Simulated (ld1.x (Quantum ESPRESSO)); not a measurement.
**F: generating and testing a PAW potential**

Task: generate the file, and judge it by its errors in other configurations, its logarithmic derivatives, its ghosts and its cutoff.

Program: ld1.x (Quantum ESPRESSO) 7.5. Reference atom: LDA (PW92), scalar-relativistic, spherical and spin-unpolarised. All values are calculated.

### Step 1. Starting point

Typed settings, in words:

```
element                 : fluorine (F, Z = 9)
type                    : PAW
frozen core             : [He]
valence charge          : 7
reference configuration : 2s2 2p5
partial waves           : 2s (bound): rcut 0.44, rcutus 0.58 bohr; 2s channel at 1.15 Ry: rcut 0.44, rcutus 0.58 bohr; 2p (bound): rcut 0.80, rcutus 0.94 bohr; 2p channel at 2.35 Ry: rcut 0.80, rcutus 0.94 bohr; 3d channel at 0.2 Ry: rcut 0.72, rcutus 0.94 bohr; 3d channel at 1.15 Ry: rcut 0.72, rcutus 0.94 bohr
local potential         : all-electron potential smoothed inside 0.72 bohr (lloc = -1)
core correction         : a·sin(br)/r model core inside 0.55 bohr
augmentation charge     : BESSEL, radius 0.40 bohr
```

The nodes and maxima of the atom's own shells, from an earlier all-electron run, set the scale for the radii.

All-electron outer shells of the reference configuration (LDA (PW92), scalar-relativistic, ld1.x):

```csv
shell,level (eV),outermost node (bohr),outermost maximum (bohr)
1s,-658.94,–,0.12
2s,-29.65,0.24,0.77
2p,-11.30,–,0.71
```

### Step 2. Generation

F.in

```
 &input
   title='F', zed=9., rel=1, dft='PW', iswitch=3,
   config='[He] 2s2 2p5 3d-2',
   nld=3, rlderiv=1.05, eminld=-4.0, emaxld=5.0, deld=0.02
 /
 &inputp
   pseudotype=3, lpaw=.true., tm=.true., lloc=-1, rcloc=0.72,
   nlcc=.true., rcore=0.55,
   which_augfun='BESSEL', rmatch_augfun=0.40,
   file_pseudopw='F.UPF', file_wfcaegen='ae.wfc', file_wfcncgen='nc.wfc', file_beta='beta', file_chi='chi', file_wfcusgen='us.wfc'
 /
6
2S  1  0   2.00   0.00  0.44  0.58  0.0
2S  1  0   0.00   1.15  0.44  0.58  0.0
2P  2  1   5.00   0.00  0.80  0.94  0.0
2P  2  1   0.00   2.35  0.80  0.94  0.0
3D  3  2  -2.00   0.20  0.72  0.94  0.0
3D  3  2  -2.00   1.15  0.72  0.94  0.0
 &test
   configts(1)='2s2 2p5'
 /
```

Launch:

```
$ ld1.x < F.in > F.out
```

The output, F.out (without the banner and most projector matrices):

```text
     Program LD1 v.7.5
     --------------------------- All-electron run ----------------------------

     F
     scalar relativistic calculation

     atomic number is  9.00
     dft =PW   lsd =0 sic =0 latt =0  beta=0.20 tr2=1.0E-14
     Exchange-correlation= PW
                           (   1   4   0   0   0   0   0)
     mesh =1105 r(mesh) =  99.76081 a.u. xmin = -7.00 dx = 0.01250
     1 Ry =  13.60569312 eV, c = 137.03599908

     n l     nl                  e(Ry)          e(Ha)          e(eV)
     1 0     1S 1( 2.00)       -48.4315       -24.2158      -658.9448
     2 0     2S 1( 2.00)        -2.1792        -1.0896       -29.6490
     2 1     2P 1( 5.00)        -0.8302        -0.4151       -11.2953

     final scf error:  5.0E-15 reached in  40 iterations

     Etot =    -198.377594 Ry,     -99.188797 Ha,   -2699.064669 eV

     Ekin =     197.872565 Ry,      98.936283 Ha,    2692.193401 eV
     Encl =    -476.135291 Ry,    -238.067645 Ha,   -6478.150648 eV
     Eh   =      99.142751 Ry,      49.571376 Ha,    1348.905851 eV
     Exc  =     -19.257620 Ry,      -9.628810 Ha,    -262.013274 eV

     normalization and overlap integrals

     s(1S/1S) =  1.000000  <r> =   0.1772  <r2> =    0.0424  r(max) =   0.1154
     s(2S/2S) =  1.000000  <r> =   1.0100  <r2> =    1.2456  r(max) =   0.7713
     s(2P/2P) =  1.000000  <r> =   1.1044  <r2> =    1.6353  r(max) =   0.7066

     ------------------------ End of All-electron run ------------------------

     --------------------- Generating PAW atomic setup --------------------

      Generating local potential from pseudized AE potential:
      Matching radius rcloc =   0.7200

      Local pseudo, rcloc= 0.725 Estimated cut-off energy=    46.16 Ry

      Computing core charge for nlcc:

       r > 0.55 : true rho core
       r < 0.55 : rho core = a sin(br)/r    a=   0.78  b=   5.06

      Integrated core pseudo-charge :   0.10
      Wfc-us  2S rcutus= 0.579  Estimated cut-off energy=   123.92 Ry
      Wfc-us  2S rcutus= 0.579  Estimated cut-off energy=   128.27 Ry
      Wfc-us  2P rcutus= 0.930  Estimated cut-off energy=    88.36 Ry
      Wfc-us  2P rcutus= 0.930  Estimated cut-off energy=   102.56 Ry
      Wfc-us  3D rcutus= 0.930  Estimated cut-off energy=   117.28 Ry
      Wfc-us  3D rcutus= 0.930  Estimated cut-off energy=   118.09 Ry

     Required augmentation: BESSEL   radius:    0.400000
     Suggested rho cutoff for augmentation: 612.44 Ry

     Estimated PAW energy =  -57.926378 Ryd

     The PAW screened D coefficients
     1.51548     2.03969     0.00000     0.00000     0.00000     0.00000
     2.03969     2.73738     0.00000     0.00000     0.00000     0.00000
     0.00000     0.00000    -0.75614    -0.57259     0.00000     0.00000
     0.00000     0.00000    -0.57259    -0.40138     0.00000     0.00000
     0.00000     0.00000     0.00000     0.00000    -0.03063    -0.03302
     0.00000     0.00000     0.00000     0.00000    -0.03302    -0.03531

     The PAW descreened D coefficients (US)
     1.77154     2.31495     0.00000     0.00000     0.00000     0.00000
     2.31495     3.02072     0.00000     0.00000     0.00000     0.00000
     0.00000     0.00000     1.11759     1.16005     0.00000     0.00000
     0.00000     0.00000     1.16005     1.18477     0.00000     0.00000
     0.00000     0.00000     0.00000     0.00000    -0.10673    -0.10643
     0.00000     0.00000     0.00000     0.00000    -0.10643    -0.10584

     ------------------- End of pseudopotential generation -------------------

     [... the all-electron block is printed once more ...]


     Computing logarithmic derivative in   1.04765
     Computing logarithmic derivative in   1.04765
     Computing the partial wave expansion
     R is outside the sphere for l=    0 j= 0.00
     R is outside the sphere for l=    0 j= 0.00
     R is outside the sphere for l=    1 j= 0.00
     R is outside the sphere for l=    1 j= 0.00
     R is outside the sphere for l=    2 j= 0.00
     R is outside the sphere for l=    2 j= 0.00

     ---------------------- Testing the pseudopotential ----------------------

     F
     scalar relativistic calculation

     atomic number is  9.00   valence charge is  7.00
     dft = SLA  PW   NOGX NOGC   lsd =0 sic =0 latt =0  beta=0.20 tr2=1.0E-14
     mesh =1105 r(mesh) =  99.76081 xmin = -7.00 dx = 0.01250

     n l     nl             e AE (Ry)        e PS (Ry)    De AE-PS (Ry)
     1 0     2S   1( 2.00)       -2.17916       -2.17922        0.00006
     2 1     2P   1( 5.00)       -0.83019       -0.83020        0.00001

     eps = 9.8E-16  iter =  4

     Etot =    -198.377594 Ry,     -99.188797 Ha,   -2699.064669 eV
     Etotps =   -57.926579 Ry,     -28.963289 Ha,    -788.131256 eV

     Ekin =      50.428701 Ry,      25.214351 Ha,     686.117437 eV
     Encl =    -131.483738 Ry,     -65.741869 Ha,   -1788.927395 eV
     Ehrt =      42.386076 Ry,      21.193038 Ha,     576.691941 eV
     Ecxc =     -19.257618 Ry,      -9.628809 Ha,    -262.013238 eV
     (Ecc =      -0.087109 Ry,      -0.043554 Ha,      -1.185175 eV)

     ---------------------- End of pseudopotential test ----------------------
```

Wall time 1.6 s (1 thread of Neoverse-V1, shared host). (Generation and the later configuration tests together.)

All-electron and pseudo partial waves u(r) = r·R(r), from the program's wave files:

```tsv
r (bohr)	2s AE	2s PS	2p AE	2p PS
0.047	-0.3697	0.0386	0.0385	0.0122
0.094	-0.4521	0.0819	0.1260	0.0480
0.141	-0.3777	0.1338	0.2345	0.1052
0.188	-0.2242	0.1972	0.3473	0.1800
0.235	-0.0384	0.2730	0.4551	0.2680
0.282	0.1521	0.3604	0.5527	0.3640
0.329	0.3317	0.4567	0.6379	0.4623
0.376	0.4922	0.5577	0.7098	0.5580
0.423	0.6300	0.6584	0.7687	0.6463
0.470	0.7441	0.7531	0.8153	0.7237
0.517	0.8354	0.8369	0.8507	0.7877
0.564	0.9056	0.9056	0.8761	0.8370
0.611	0.9567	0.9567	0.8926	0.8716
0.658	0.9914	0.9914	0.9017	0.8926
0.705	1.0118	1.0118	0.9043	0.9020
0.752	1.0202	1.0202	0.9015	0.9020
0.799	1.0186	1.0186	0.8942	0.8951
0.846	1.0087	1.0087	0.8832	0.8836
0.893	0.9922	0.9922	0.8692	0.8693
0.940	0.9704	0.9704	0.8528	0.8528
0.987	0.9445	0.9445	0.8346	0.8346
1.034	0.9155	0.9155	0.8149	0.8149
1.081	0.8843	0.8843	0.7942	0.7942
1.128	0.8514	0.8514	0.7726	0.7726
1.175	0.8176	0.8176	0.7506	0.7506
1.222	0.7833	0.7833	0.7282	0.7282
```

(Part 1 of 2 ends here.)
